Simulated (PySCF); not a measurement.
**CH6N2OSi (SMILES N[SiH2]NC=O): TPSSh/cc-pVDZ**

Aim: the vertical ionisation energy of CH6N2OSi at TPSSh/cc-pVDZ, from 2 runs. 

The calculation is run with PySCF 2.14.0.

## Step 1: The structure to begin with

The species is CH6N2OSi (11 atoms), meant as a singlet with charge 0. SMILES: `N[SiH2]NC=O`. The shape is that of a GFN2-xTB optimisation. This is one conformer, not always the lowest.

Bond lengths: N1–Si2 1.712 Å, Si2–N3 1.776 Å, N3–C4 1.340 Å, C4–O5 1.208 Å, N1–H6 1.008 Å, N1–H7 1.010 Å, Si2–H8 1.460 Å, Si2–H9 1.457 Å, N3–H10 1.006 Å, C4–H11 1.108 Å. Some angles: N1–Si2–N3 115.5°, Si2–N3–C4 119.1°, N3–C4–O5 123.5°, N1–Si2–H8 108.5°, N1–Si2–H9 107.6°, N3–Si2–H8 101.8°, N3–Si2–H9 106.8°, Si2–N1–H6 120.2°, Si2–N1–H7 116.5°, Si2–N3–H10 123.4°.

## Step 2: A single-point energy at TPSSh/cc-pVDZ

Contents of job.py:

```python
from pyscf import gto, dft

molecule = gto.Mole()
molecule.atom = '''
N     -3.187496     0.589462     1.251263
Si    -0.112722    -0.069618     2.013598
N      1.829595    -1.053862    -0.541482
C      1.822338     0.296196    -2.684091
O      0.535794     2.154987    -2.995518
H     -4.424189    -0.828021     0.950778
H     -3.469310     1.978052    -0.026626
H     -0.070676    -2.294694     3.644658
H      1.007507     2.232182     3.025376
H      2.982555    -2.563054    -0.457654
H      3.086622    -0.441610    -4.180301
'''
molecule.spin = 0
molecule.basis = 'cc-pvdz'
molecule.unit = 'bohr'
molecule.verbose = 3
molecule.max_memory = 1860
molecule.build()

myscf = dft.RKS(molecule)
myscf.xc = 'tpssh'
myscf.conv_tol = 1e-10
myscf.grids.level = 0
myscf.kernel()
if not myscf.converged:
    myscf = myscf.newton().run(myscf.mo_coeff, myscf.mo_occ)

etot = myscf.e_tot
print('E = %.10f Eh' % etot)
```

Launch:

```bash
$ OMP_NUM_THREADS=1 python job.py
```

Output:

```text
converged SCF energy = -516.022811147726
E = -516.0228111477 Eh
```

Run time: 4.2 s. Hardware: 1 thread of Intel Xeon Platinum 8488C (Sapphire Rapids), shared host; peak memory 0.27 GiB.

## Step 3: The doublet cation

Contents of calc.py:

```python
from pyscf import gto, dft

mol = gto.M(
    atom='''
N   -1.686750   0.311930   0.662140
Si  -0.059650  -0.036840   1.065550
N    0.968180  -0.557680  -0.286540
C    0.964340   0.156740  -1.420360
O    0.283530   1.140370  -1.585160
H   -2.341180  -0.438170   0.503130
H   -1.835880   1.046740  -0.014090
H   -0.037400  -1.214300   1.928670
H    0.533150   1.181220   1.600960
H    1.578300  -1.356310  -0.242180
H    1.633370  -0.233690  -2.212120
''',
    basis='cc-pvdz',
    verbose=4,
    spin=1,
    charge=1,
    max_memory=1860,
)

ks = dft.UKS(mol)
ks.xc = 'tpssh'
ks.conv_tol = 1e-10
ks.grids.level = 0
ks.kernel()
if not ks.converged:
    ks = ks.newton().run(ks.mo_coeff, ks.mo_occ)

e_final = ks.e_tot
print('Final energy', e_final)
```

Launch:

```bash
$ OMP_NUM_THREADS=1 python calc.py
```

Output:

```text
PySCF version 2.14.0

[INPUT] num. atoms = 11
[INPUT] num. electrons = 47
[INPUT] charge = 1
[INPUT] spin (= nelec alpha-beta = 2S) = 1
[INPUT] symmetry False subgroup None
[INPUT] Mole.unit = angstrom
[INPUT] Symbol           X                Y                Z      unit          X                Y                Z       unit  Magmom
[INPUT]  1 N     -1.686750000000   0.311930000000   0.662140000000 AA   -3.187495540610   0.589462270036   1.251263256120 Bohr   0.0
[INPUT]  2 Si    -0.059650000000  -0.036840000000   1.065550000000 AA   -0.112722163330  -0.069617510429   2.013597672030 Bohr   0.0
[INPUT]  3 N      0.968180000000  -0.557680000000  -0.286540000000 AA    1.829595039281  -1.053862465147  -0.541482123733 Bohr   0.0
[INPUT]  4 C      0.964340000000   0.156740000000  -1.420360000000 AA    1.822338490963   0.296195672764  -2.684091398287 Bohr   0.0
[INPUT]  5 O      0.283530000000   1.140370000000  -1.585160000000 AA    0.535794048098   2.154986980670  -2.995518263616 Bohr   0.0
[INPUT]  6 H     -2.341180000000  -0.438170000000   0.503130000000 AA   -4.424189008309  -0.828021296001   0.950777905052 Bohr   0.0
[INPUT]  7 H     -1.835880000000   1.046740000000  -0.014090000000 AA   -3.469310397567   1.978051923627  -0.026626241095 Bohr   0.0
[INPUT]  8 H     -0.037400000000  -1.214300000000   1.928670000000 AA   -0.070675757059  -2.294694433059   3.644658084665 Bohr   0.0
[INPUT]  9 H      0.533150000000   1.181220000000   1.600960000000 AA    1.007507483312   2.232182292859   3.025375936384 Bohr   0.0
[INPUT] 10 H      1.578300000000  -1.356310000000  -0.242180000000 AA    2.982554742401  -2.563054440009  -0.457653872847 Bohr   0.0
[INPUT] 11 H      1.633370000000  -0.233690000000  -2.212120000000 AA    3.086621960081  -0.441610098050  -4.180300954673 Bohr   0.0

nuclear repulsion = 235.198108170128
number of shells = 43
number of NR pGTOs = 187
number of NR cGTOs = 104
basis = cc-pvdz
ecp = {}

[... 106 lines left out ...]
converged SCF energy = -515.697498846465  <S^2> = 0.75829822  2S+1 = 2.0082811
Final energy -515.6974988464654
```

Wall time 9.3 s (1 thread of Intel Xeon Platinum 8488C (Sapphire Rapids), shared host); peak memory 0.28 GiB.

## Step 4: Results

Level: TPSSh/cc-pVDZ.

| quantity | value |
| --- | --- |
| singlet CH6N2OSi: total energy | -516.02281 Eh |
| singlet CH6N2OSi: dipole moment | 2.92 D |
| singlet CH6N2OSi: HOMO energy | -6.15 eV |
| singlet CH6N2OSi: LUMO energy | 0.08 eV |
| singlet CH6N2OSi: HOMO–LUMO gap | 6.23 eV |
| doublet cation: total energy | -515.69750 Eh |
| doublet cation: HOMO energy (highest over α and β) | -12.82 eV |
| doublet cation: LUMO energy (lowest over α and β) | -11.55 eV |
| doublet cation: ⟨S²⟩ | 0.758 |
| vertical ionisation energy (to the doublet cation) | 8.852 eV |

What this shows: Removing an electron at fixed nuclei costs 8.85 eV (204 kcal/mol). −ε(HOMO) before ionisation, 6.15 eV, is 2.70 eV below this ionisation energy. Mulliken charges (singlet CH6N2OSi) run from -0.29 on O5 to +0.45 on Si2; they depend strongly on the basis. Mulliken charges (doublet cation) run from -0.24 on N3 to +0.44 on Si2; they depend strongly on the basis.
